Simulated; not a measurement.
# TiBiTe3: a trial structure relaxed, part 2 of 2

Aim: relax a trial structure of TiBiTe3 and see where it ends.

DFT PBE, scalar-relativistic, plane waves, PAW. The steps go on from the part before.

### Step 5. Relaxation on the finer mesh

The end of the coarse run is made exact in the group found at a tolerance of 0.06 Å and reduced to its primitive cell.

Contents of input.yaml:

```yaml
crystal:
  lattice:
    - [6.074572228, 0.0, 0.0]
    - [0.0, 6.074572228, 0.0]
    - [0.0, 0.0, 11.3065826812]
  atoms:
    - { symbol: Ti, position: [0.5, 0.5, 0.2555151365], spin: 1.79 }
    - { symbol: Ti, position: [0.5, 0.5, 0.7444848635], spin: 1.79 }
    - { symbol: Bi, position: [0.0, 0.5, 0.0] }
    - { symbol: Bi, position: [0.5, 0.0, 0.0] }
    - { symbol: Te, position: [0.0, 0.0, 0.0] }
    - { symbol: Te, position: [0.5, 0.5, 0.0] }
    - { symbol: Te, position: [0.0, 0.0, 0.5], spin: 0.42 }
    - { symbol: Te, position: [0.0, 0.0, 0.7413353302] }
    - { symbol: Te, position: [0.0, 0.0, 0.2586646698] }
    - { symbol: Te, position: [0.5, 0.5, 0.5], spin: -0.18 }
basis:
  ecutwfc: 420
kpoints:
  mp_grid: { grid: [6, 6, 4] }
hamiltonian:
  xc: pbe
scf:
  occupations: { method: gaussian, width: 0.1 }
output:
  forces: true
  stress: true
  eigenvalues: true
  populations: true
  write_density: true
  write_potential: true
  elf: true
  volumetric_format: npy
magnetization:
  spin_polarized: true
relax:
  adjacent_minimum: "off"
  f_tol: 0.01
  max_steps: 80
  cell: { stress_tol: 0.05 }
```

Started as:

```sh
dft run input.yaml --threads 1 --pin off --max-ram 2560MiB --backend cpu --events-out ev --progress --plain --runs-dir out
```

The log of the run:

```text
Warning: RAYON_NUM_THREADS=1 ignored (pool sized by the plan → 1); use --threads N
Engine: dft, x86_64-unknown-linux-gnu
Pseudopotentials: kind: paw
Pseudopotential: Ti, paw, valence charge 12, recommended cutoff 420 eV (normal), Ti.paw
Pseudopotential: Bi, paw, valence charge 15, recommended cutoff 420 eV (normal), Bi.paw
Pseudopotential: Te, paw, valence charge 16, recommended cutoff 420 eV (normal), Te.paw
Functional definition: PBE
  parameter kappa = 0.804
  parameter beta = 0.06672455060314922
  exchange = pbe_x(kappa = kappa, mu = beta*pi^2/3)
  correlation = pbe_c(beta = beta)
Crystal: 10 atoms, lattice volume = 417.218 Å³
Basis set: ecut = 420 eV, 8169 PW (Γ), exchange–correlation on 90×90×160 points (8 copies of the dense FFT grid, shifted against one another)
Bands: 93, of which v1, the nominal top of the filled ones, is band 75 counted from 1 (74 counted from 0)
Symmetry: 16 space group operations
Space group: P4/mmm (ITA 123), of the structure as read, at distance tolerance 7.5e-5 Å
Magnetic group: BNS 123.339 (UNI 999), of the structure as read, at distance tolerance 7.5e-5 Å
k-points: 30 of 144
Non-local potential: Ti, projectors of the file, l = 0: 3, l = 1: 2, l = 2: 3, l = 3: 1
Non-local potential: Bi, projectors of the file, l = 0: 2, l = 1: 2, l = 2: 2, l = 3: 2
Non-local potential: Te, projectors of the file, l = 0: 2, l = 1: 2, l = 2: 2, l = 3: 2
PAW form: soft (Blöchl's): semilocal exchange-correlation on the pseudo side does not see the compensation charge
PAW one-centre angular grid: Ti, 590 points (default); XC on 64 Gauss nodes
PAW one-centre angular grid: Bi, 590 points (default); XC on 64 Gauss nodes
PAW one-centre angular grid: Te, 590 points (default); XC on 64 Gauss nodes
Initial density: superposition of atomic densities (chi_scale 0.1, normalization cell, long waves kept (reshape's long-wave potential 0.10 eV rms))
Starting moments: Σ|m| = 4.18 μB on 4 of 10 sites
Initial wavefunctions: pseudopotential atomic-orbital guess
Functional: x = pbe(κ = 0.804, μ = 0.2195149727645171), c = pbe(β = 0.06672455060314922)
SCF iter   1: F=—  HF=-71665.705711 eV  |F-HF|=—  |Δ(HF+E_count)|=         —  Δρ=2.35e-2 (↑2.35e-2 ↓1.15e-2)  dr2=1.58e1  dr2_m=2.52e-1  M=4.764 μB ∫|m|=5.259 μB  β_m=0.30  ethr=3.10e-3  ⟨swp⟩=6.6  Hψ=23073  notcnv=0  defer=13
Mixer restart at iter 1: flushing history
preconditioner: auto → Kerker (q_TF=auto, 2.301 Å⁻¹)  [metal: Δε(μ)=0.004 eV  Ē_g=6.391 eV  σ=0.100 eV  W_gap=0.02  n_scr=76 (ndim 8)  ℏωp=13.4 eV  f_vac=0.106  D(μ)=19.27/eV (n_scr^D=166)]
spin=Collinear: Kerker preconditioning applied to the charge; magnetization (m = ρ↑ − ρ↓) channel mixes plain (no charge-response kernel on spin).
SCF iter   2: F=—  HF=-71666.380794 eV  |F-HF|=—  |Δ(HF+E_count)|=   6.75e-1  Δρ=1.39e-2 (↑1.39e-2 ↓8.00e-3)  dr2=8.78e0  dr2_m=9.65e-2  M=4.768 μB ∫|m|=5.374 μB  β_m=0.52  ethr=3.10e-3  ⟨swp⟩=3.0  Hψ=7617  notcnv=0  defer=424
SCF iter   3: F=—  HF=-71666.231441 eV  |F-HF|=—  |Δ(HF+E_count)|=   1.49e-1  Δρ=6.29e-3 (↑6.29e-3 ↓3.49e-3)  dr2=1.94e0  dr2_m=2.98e-2  M=4.625 μB ∫|m|=5.556 μB  β_m=0.73  ethr=3.10e-3  ⟨swp⟩=3.0  Hψ=7680  notcnv=0  defer=453
SCF iter   4: F=—  HF=-71666.070781 eV  |F-HF|=—  |Δ(HF+E_count)|=   1.61e-1  Δρ=4.12e-3 (↑4.12e-3 ↓1.79e-3)  dr2=3.49e-1  dr2_m=1.23e-2  M=4.351 μB ∫|m|=5.559 μB  β_m=0.87  ethr=1.29e-3  ⟨swp⟩=2.8  Hψ=7232  notcnv=0  defer=490
SCF iter   5: F=—  HF=-71666.124382 eV  |F-HF|=—  |Δ(HF+E_count)|=   5.36e-2  Δρ=1.57e-3 (↑1.57e-3 ↓9.25e-4)  dr2=3.52e-2  dr2_m=2.24e-3  M=4.379 μB ∫|m|=5.629 μB  β_m=0.93  ethr=2.33e-4  ⟨swp⟩=2.6  Hψ=9004  notcnv=0  defer=481
SCF iter   6: F=—  HF=-71666.142677 eV  |F-HF|=—  |Δ(HF+E_count)|=         —  Δρ=1.83e-3 (↑1.83e-3 ↓5.54e-4)  dr2=3.04e-2  dr2_m=3.44e-3  M=4.509 μB ∫|m|=5.844 μB  β_m=0.93  ethr=2.35e-5  ⟨swp⟩=2.1  Hψ=8044  notcnv=0  defer=481
SCF iter   7: F=—  HF=-71666.146747 eV  |F-HF|=—  |Δ(HF+E_count)|=   4.07e-3  Δρ=5.31e-4 (↑5.31e-4 ↓4.04e-4)  dr2=3.24e-3  dr2_m=4.99e-4  M=4.493 μB ∫|m|=5.851 μB  β_m=0.97  ethr=2.03e-5  ⟨swp⟩=2.0  Hψ=8435  notcnv=0  defer=486
SCF iter   8: F=—  HF=-71666.148016 eV  |F-HF|=—  |Δ(HF+E_count)|=   1.27e-3  Δρ=1.61e-4 (↑1.61e-4 ↓1.35e-4)  dr2=1.59e-3  dr2_m=3.11e-5  M=4.515 μB ∫|m|=5.876 μB  β_m=0.96  ethr=2.16e-6  ⟨swp⟩=2.0  Hψ=7072  notcnv=0  defer=486
SCF iter   9: F=—  HF=-71666.148695 eV  |F-HF|=—  |Δ(HF+E_count)|=         —  Δρ=1.10e-4 (↑1.10e-4 ↓1.06e-4)  dr2=9.70e-4  dr2_m=2.34e-5  M=4.516 μB ∫|m|=5.884 μB  β_m=0.96  ethr=1.06e-6  ⟨swp⟩=2.0  Hψ=6502  notcnv=0  defer=486
SCF iter  10: F=—  HF=-71666.148823 eV  |F-HF|=—  |Δ(HF+E_count)|=   1.28e-4  Δρ=8.78e-5 (↑8.78e-5 ↓5.90e-5)  dr2=4.58e-4  dr2_m=1.01e-5  M=4.516 μB ∫|m|=5.885 μB  β_m=0.60  ethr=6.47e-7  ⟨swp⟩=1.9  Hψ=5921  notcnv=0  defer=486
SCF iter  11: F=—  HF=-71666.148902 eV  |F-HF|=—  |Δ(HF+E_count)|=   7.85e-5  Δρ=5.00e-5 (↑5.00e-5 ↓3.12e-5)  dr2=5.23e-5  dr2_m=2.22e-6  M=4.515 μB ∫|m|=5.887 μB  β_m=0.87  ethr=3.05e-7  ⟨swp⟩=2.0  Hψ=6286  notcnv=0  defer=486
SCF iter  12: F=—  HF=-71666.148978 eV  |F-HF|=—  |Δ(HF+E_count)|=   7.57e-5  Δρ=1.87e-5 (↑1.58e-5 ↓1.87e-5)  dr2=1.10e-5  dr2_m=2.53e-7  M=4.518 μB ∫|m|=5.891 μB  β_m=0.92  ethr=3.49e-8  ⟨swp⟩=2.0  Hψ=7179  notcnv=0  defer=486
SCF iter  13: F=—  HF=-71666.148981 eV  |F-HF|=—  |Δ(HF+E_count)|=   3.76e-6  Δρ=1.59e-5 (↑1.59e-5 ↓6.48e-6)  dr2=3.30e-6  dr2_m=2.09e-7  M=4.517 μB ∫|m|=5.890 μB  β_m=0.96  ethr=7.36e-9  ⟨swp⟩=2.0  Hψ=6947  notcnv=0  defer=486
SCF iter  14: F=—  HF=-71666.148984 eV  |F-HF|=—  |Δ(HF+E_count)|=   2.81e-6  Δρ=9.29e-6 (↑9.29e-6 ↓4.55e-6)  dr2=1.40e-6  dr2_m=9.18e-8  M=4.517 μB ∫|m|=5.890 μB  β_m=0.93  ethr=2.20e-9  ⟨swp⟩=2.0  Hψ=9741  notcnv=0  defer=486
SCF iter  15: F=—  HF=-71666.148984 eV  |F-HF|=—  |Δ(HF+E_count)|=   3.31e-7  Δρ=3.48e-6 (↑1.81e-6 ↓3.48e-6)  dr2=5.21e-7  dr2_m=8.36e-9  M=4.517 μB ∫|m|=5.889 μB  β_m=0.97  ethr=9.34e-10  ⟨swp⟩=2.0  Hψ=6388  notcnv=0  defer=486
SCF iter  16: F=—  HF=-71666.148985 eV  |F-HF|=—  |Δ(HF+E_count)|=   2.65e-8  Δρ=1.49e-6 (↑1.49e-6 ↓9.39e-7)  dr2=7.78e-8  dr2_m=9.57e-10  M=4.517 μB ∫|m|=5.889 μB  β_m=0.98  ethr=3.47e-10  ⟨swp⟩=2.0  Hψ=6579  notcnv=0  defer=486
SCF iter  17: F=-71666.148984 eV  HF=-71666.148985 eV  |F-HF|=8.11e-8  |Δ(HF+E_count)|=   3.17e-8  Δρ=2.63e-6 (↑2.63e-6 ↓1.02e-6)  dr2=9.61e-8  dr2_m=7.22e-9  M=4.517 μB ∫|m|=5.889 μB  ethr=5.19e-11  ⟨swp⟩=16.5  Hψ=43410  notcnv=0
SCF 1 converged in 17 iterations: F = -71666.148984 eV  dr2 = 9.61e-8
relax step   1: F+E_penalty+E_count = -71666.14898446 eV  Δ(F+E_penalty+E_count) = +0.000e0 eV  max|allowed force component| = 3.374e-1 eV/Å  Δτ_max = 0.0000 Å  P = +0.470 GPa  Ω = 417.218 Å³  (17 SCF iters, dr2 threshold 1.00e-7 eV, accepted)
[... 21 lines left out ...]
relax step   2: F+E_penalty+E_count = -71666.18623196 eV  Δ(F+E_penalty+E_count) = -3.725e-2 eV  max|allowed force component| = 1.225e-1 eV/Å  Δτ_max = 0.0473 Å  P = -0.109 GPa  Ω = 428.997 Å³  energy of the carried Pulay correction = -1.443e-3 eV  (11 SCF iters, dr2 threshold 1.00e-6 eV, accepted)
[... 14 lines left out ...]
relax step   3: F+E_penalty+E_count = -71666.19008919 eV  Δ(F+E_penalty+E_count) = -3.857e-3 eV  max|allowed force component| = 2.997e-3 eV/Å  Δτ_max = 0.0181 Å  P = +0.018 GPa  Ω = 427.470 Å³  energy of the carried Pulay correction = -1.259e-3 eV  (8 SCF iters, dr2 threshold 9.37e-7 eV, accepted)
[... 14 lines left out ...]
relax step   4: F+E_penalty+E_count = -71666.19026157 eV  Δ(F+E_penalty+E_count) = -1.724e-4 eV  max|allowed force component| = 6.801e-3 eV/Å  Δτ_max = 0.0009 Å  P = -0.000 GPa  Ω = 427.381 Å³  energy of the carried Pulay correction = -1.248e-3 eV  (8 SCF iters, dr2 threshold 2.57e-8 eV, accepted)
[... 16 lines left out ...]
relax step   5: F+E_penalty+E_count = -71666.19146490 eV  Δ(F+E_penalty+E_count) = -1.203e-3 eV  max|allowed force component| = 6.817e-3 eV/Å  Δτ_max = 0.0000 Å  P = -0.002 GPa  Ω = 427.381 Å³  stress off target by 8.71e-3 GPa  SCF on the basis re-selected at this cell (its energy is not comparable with the rows above)  (11 SCF iters)
basis re-selected at this cell: Δ(F+E_penalty+E_count) = -1.203e-3 eV, ΔP = -0.001 GPa vs the last step (what re-selecting the basis moved, of the pressure what is left beyond the Pulay correction that the steps carried, after the strain that the cell walked since its last selection, with what the two solves' SCF thresholds leave and, on support functions, any second-order correction that the steps lacked; it is no measure of the basis error at this ecutwfc). This SCF's stress stands 8.71e-3 GPa from its target on what of the cell is left free (relax.cell.stress_tol is 5.00e-2 GPa) and its largest allowed force component is 6.82e-3 eV/Å (relax.f_tol is 1.00e-2 eV/Å): within both
SCF converged after 11 iterations
Magnetization: 4.5430 μB (77.2715 up, 72.7285 down)
Absolute magnetization: 5.9635 μB (∫|ρ↑−ρ↓|, with the PAW one-centre terms)
Spin contamination: 0.4472 ħ² per cell (⟨S²⟩ above its minimum at these occupations)
Per-site moments (μB) at R_I (Å): [(1.6370273946098126, 1.1157655264452782), (1.6370273946098144, 1.115765526445279), (-0.08047697118328376, 1.2664317938722545), (-0.08047697118328369, 1.2664317938722545), (0.011297022320017884, 1.204717614934839), (-0.028811972159836288, 1.2221763139974395), (0.35136260085350435, 1.1332242255078795), (0.02742732617635796, 1.1332242255078795), (0.027427326176358017, 1.1332242255078797), (-0.16255141778591756, 1.1157655264452782)]
Free energy (F): -71666.191465 eV
Harris-Foulkes:  -71666.191465 eV  (|F-HF|=4.37e-11)
Internal energy: -71666.147481 eV  (E = F + TS)
E sigma→0 (E₀):  -71666.169473 eV
Entropy (-TS):   -0.043984 eV (-4.398 meV/atom)
Fermi energy:    5.759862 eV
--- Per-component energies (eV) ---
  E_band       = -2701.916390
  E_kinetic    = 2222.473332
  E_local      = -17703.585381  (includes V_loc(G=0)·N_el)
  E_nonlocal   = -712.368955
  E_hartree    = 8918.375999
  E_xc         = -1233.814680
  E_vxc        = -1143.976534  (∫ρ·V_xc dr)
  E_paw        = -51400.826727  (= ΣΔE_a)
  E_vpaw       = -3201.209125  (= ΣTr[D̂ρ^β])
  E_aug_tail   = -0.001714  (compensation charges beyond the density's cutoff)
  E_ewald      = -11756.399355
  E_smearing   = -0.043984  (= −TS)
  E_closure    = -0.000000  (closes the sum)
  Σ components = -71666.191465   (vs F -71666.191465, Δ=0.00e0)
--- Forces (eV/Å), atoms counted from 1 ---
  atom   1  Ti     0.00000000     0.00000000     0.00311270
  atom   2  Ti     0.00000000     0.00000000    -0.00311270
  atom   3  Bi     0.00000000     0.00000000     0.00000000
  atom   4  Bi     0.00000000     0.00000000     0.00000000
  atom   5  Te     0.00000000     0.00000000     0.00000000
  atom   6  Te     0.00000000    -0.00000000     0.00000000
  atom   7  Te    -0.00000000     0.00000000     0.00000000
  atom   8  Te     0.00000000     0.00000000     0.00681702
  atom   9  Te     0.00000000     0.00000000    -0.00681702
  atom  10  Te     0.00000000     0.00000000     0.00000000
  max |Σ_I F_I| component: 2.19e-28 eV/Å
--- Stress (GPa, compression-positive) ---
       -0.006910       0.000000       0.000000
        0.000000      -0.006910       0.000000
        0.000000       0.000000       0.008706
  P = ⅓ Tr σ = -0.0017 GPa (-0.017 kbar)
--- Band table (eV; the first three rows and the last of 60) ---
  k-point 0 ↑: bands = ["-52.2252", "-52.2252", "-31.9030", "-31.8944", "-31.8028", "-31.8028", "-31.7914", "-31.7612", "-31.7441", "-31.7441", "-31.7428", "-31.7354", "-31.1067", "-30.9838", "-30.9838", "-30.9697", "-30.9096", "-30.9096", "-30.8957", "-30.8957", "-30.8865", "-30.8752", "-30.8743", "-30.7816", "-30.7815", "-30.7811", "-30.7810", "-30.4293", "-30.4007", "-30.4002", "-30.3921", "-30.3921", "-28.5570", "-28.5570", "-28.5563", "-28.5563", "-28.4829", "-28.4671", "-17.4561", "-17.4271", "-17.4199", "-17.3958", "-17.2778", "-17.2778", "-17.2598", "-17.2598", "-17.2478", "-17.2300", "-7.8467", "-6.3973", "-5.7811", "-5.2490", "-4.8349", "-4.4356", "-3.4202", "-2.5763", "-0.0524", "-0.0524", "0.2413", "1.3021", "1.8528", "1.8528", "3.0392", "3.2124", "3.2124", "4.0538", "4.0538", "4.5337", "4.5337", "4.7704", "4.8605", "5.2695", "5.3167", "5.3513", "5.4333", "5.4333", "5.6303", "5.6433", "5.6433", "5.9417", "6.1481", "6.1880", "6.4765", "6.4765", "6.5545", "7.1124", "8.6714", "8.8662", "8.8662", "9.3685", "9.3685", "9.7331", "10.1572"]
[... 3 lines left out ...]
--- Relaxed structure (4 steps of the walk, 4 accepted, 1 SCFs on fresh bases) ---
  F+E_penalty+E_count = -71666.19146490 eV   max|allowed force component| = 6.817e-3 eV/Å   (the final SCF, on the basis selected at the relaxed cell)
  cell:  # Å, volume = 427.3812 Å³
    - [6.140275364229113, 0.0, 0.0]
    - [0.0, 6.140275364229113, 0.0]
    - [0.0, 0.0, 11.335475590025302]
  atoms:
    - { symbol: Ti, position: [0.5, 0.5, 0.2613786820646501] }
    - { symbol: Ti, position: [0.5, 0.5, 0.7386213179353501] }
    - { symbol: Bi, position: [-2.820030535742474e-36, 0.5, 3.068519507421487e-20] }
    - { symbol: Bi, position: [0.5, -9.077584054874046e-37, 3.068519507421487e-20] }
    - { symbol: Te, position: [7.018630860590101e-37, 5.706628731149768e-37, 3.068519507421487e-20] }
    - { symbol: Te, position: [0.5, 0.5, 3.068519507421487e-20] }
    - { symbol: Te, position: [3.458035111076512e-37, -1.724179789574243e-37, 0.5] }
    - { symbol: Te, position: [2.927235429505003e-36, 2.1460329816361793e-37, 0.7423550932501574] }
    - { symbol: Te, position: [1.818419470553217e-36, 1.8170648960832934e-37, 0.25764490674984253] }
    - { symbol: Te, position: [0.5, 0.5, 0.5] }
--- Löwdin populations: 10 sites ---
  site symbol       q [e]    m [muB]
     0     Ti     11.2363     2.1839
     1     Ti     11.2363     2.1839
     2     Bi     15.0580    -0.1836
     3     Bi     15.0580    -0.1836
     4     Te     15.8250     0.0148
     5     Te     16.1353    -0.0471
     6     Te     15.9562     0.7343
     7     Te     16.2706     0.0746
     8     Te     16.2706     0.0746
     9     Te     16.4136    -0.3920
  spilling = 0.003600 (of n_electrons = 150.000000)
```

Run time: 32 min. Hardware: 1 thread of Intel Xeon at 2.50GHz (Skylake/Cascade Lake), shared host; peak memory 1.9 GiB.

The steps of the relaxation:

| step | E - E(step 1) (eV/cell) | largest force component (eV/Å) | pressure (GPa) | volume (Å³) |
| --- | --- | --- | --- | --- |
| 1 | 0.0000 | 0.3374 | 0.47 | 417.22 |
| 2 | -0.0372 | 0.1225 | -0.11 | 429.00 |
| 3 | -0.0411 | 0.0030 | 0.02 | 427.47 |
| 4 | -0.0413 | 0.0068 | 0.00 | 427.38 |
| 5 | -0.0425 | 0.0068 | 0.00 | 427.38 |

Step 1 is the start. Step 5 repeats the geometry before it on a plane-wave basis chosen anew for that cell, so its energy need not be comparable with the rows above.

|  | before | after | change |
| --- | --- | --- | --- |
| a (Å) | 6.075 | 6.140 | +1.1 % |
| b (Å) | 6.075 | 6.140 | +1.1 % |
| c (Å) | 11.307 | 11.335 | +0.3 % |
| volume (Å³/atom) | 41.72 | 42.74 | +2.4 % |
| shortest distance (Å) | 2.729 | 2.705 | -0.9 % |
| space group (0.01 Å) | P4/mmm | P4/mmm | same |

Forces and stress were held to the start's 16 operations: a distortion of lower symmetry was not tested.

By site:

| atom | moment in the atom's sphere (μB) | Löwdin electrons |
| --- | --- | --- |
| Ti1 | 1.64 | 11.24 |
| Ti2 | 1.64 | 11.24 |
| Bi3 | -0.08 | 15.06 |
| Bi4 | -0.08 | 15.06 |
| Te5 | 0.01 | 15.82 |
| Te6 | -0.03 | 16.14 |
| Te7 | 0.35 | 15.96 |
| Te8 | 0.03 | 16.27 |
| Te9 | 0.03 | 16.27 |
| Te10 | -0.16 | 16.41 |

The Löwdin counts miss 0.54 of the 150 electrons, which the atomic orbitals do not span, so they are no charges.

Density in a lattice plane of the grid's cell (edges 6.14 and 11.34 Å, at 0.500 of the third edge), which holds Ti and Bi and Te.

Values in e/Å³, 12 rows by 6 columns:
```
 0.94  0.20  0.23  0.78  0.23  0.20
 0.05  0.04  0.08  0.28  0.08  0.04
 0.01  0.02  0.34  9.69  0.34  0.02
 0.00  0.01  0.12  0.86  0.12  0.01
 0.00  0.02  0.23  0.76  0.23  0.02
 0.01  0.03  0.54 15.71  0.54  0.03
 0.00  0.02  0.23  0.76  0.23  0.02
 0.00  0.01  0.12  0.86  0.12  0.01
 0.01  0.02  0.34  9.69  0.34  0.02
 0.05  0.04  0.08  0.28  0.08  0.04
 0.94  0.20  0.23  0.78  0.23  0.20
 7.99  0.64  0.59 16.31  0.59  0.64
```
Columns run along the first of these edges and rows up along the second, over one cell in 6 and 12 even steps from the bottom left corner. Atoms in the plane (fractional): Ti at (0.50, 0.26), Ti at (0.50, 0.74), Bi at (1.00, 0.00), Te at (0.50, 0.00), Te at (0.50, 0.50).

ELF in the same plane.

Ten even steps from '0' (0.00) to '9' (0.73):
```
35546753576455
66634899984366
77422333332247
22222366632222
00123881883210
00012597952100
00024311134200
00048998998400
00169752579610
00279610169720
00169752579610
00048998998400
00024311134200
00012597952100
00123881883210
22222366632222
77422333332247
66634899984366
35546753576455
41547610167451
```
Columns run along the first of these edges and rows up along the second, over one cell in 14 and 20 even steps from the bottom left corner. Atoms in the plane (fractional): Ti at (0.50, 0.26), Ti at (0.50, 0.74), Bi at (1.00, 0.00), Te at (0.50, 0.00), Te at (0.50, 0.50).

Both are smooth fields of the valence electrons: close to the nuclei they are not physical.

Spin density (up less down) in a lattice plane of the grid's cell (edges 6.14 and 11.34 Å, at 0.500 of the third edge), which holds Ti and Bi and Te.

Ten even steps from '0' (-0.04 e/Å³) to '9' (1.31 e/Å³):
```
00000000000000
00000000000000
00000000000000
00000111110000
00000269620000
00000144410000
00000000000000
00000000000000
00000000000000
00000000000000
00000000000000
00000000000000
00000000000000
00000144410000
00000269620000
00000111110000
00000000000000
00000000000000
00000000000000
00000000000000
```
Columns run along the first of these edges and rows up along the second, over one cell in 14 and 20 even steps from the bottom left corner. Atoms in the plane (fractional): Ti at (0.50, 0.26), Ti at (0.50, 0.74), Bi at (1.00, 0.00), Te at (0.50, 0.00), Te at (0.50, 0.50).

Maxima of ELF outside the ion cores: 0.78 beside Te, off the lines to its neighbours, 1.4 Å from Te; 0.73 on the Te–Ti line, 1.3 Å from Te; 0.61 on the Te–Bi line, 1.2 Å from Te.

### Step 6. What came out

This closing draws on all 2 parts. Changes of volume or cell count from the first structure of part 1.

```
                              quantity                                                                       value
symmetry at the end (tolerance 0.05 Å)                                                space group P4/mmm (No. 123)
                     conventional cell  a = 6.140 Å, b = 6.140 Å, c = 11.335 Å, α = 90.00°, β = 90.00°, γ = 90.00°
                                volume                                                               42.74 Å³/atom
              energy over the elements                                                               +0.60 eV/atom
                       gap on the mesh                                                                none (metal)
                          total moment                                                                4.54 μB/cell
```

What this shows: The space group P4/mmm (No. 123) is kept, and the volume per atom grows by 18.8 % from the first guess. The formation energy is positive, so the separate elements lie lower. No finished test with a distortion of lower symmetry is shown, so the end may be a saddle point. Spin-orbit coupling is left out for Bi, Te. Where forces pass 15 eV/Å atoms stand far too close, the PAW spheres overlap strongly and those numbers are rough. Other magnetic orders were not searched.
